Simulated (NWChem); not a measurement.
Isomers of CH₃F₃Si, each optimised at PBE0/def2-SVP with NWChem, gas phase unless a solvent is named. Flexible species stand in one conformer each, which need not be the lowest.  Shieldings are non-relativistic GIAO values without spin-orbit effects.

A: FC(F)(F)[SiH3]
B: FC[SiH](F)F
C: F[SiH2]C(F)F
D: C[Si](F)(F)F

**Question.** Rank them by 29Si shift against tetramethylsilane, PBE0/pcSseg-1 (ppm), lowest first.

**Answer.** A (-67.6), D (-42.7), B (-11.2), C (-7.3)
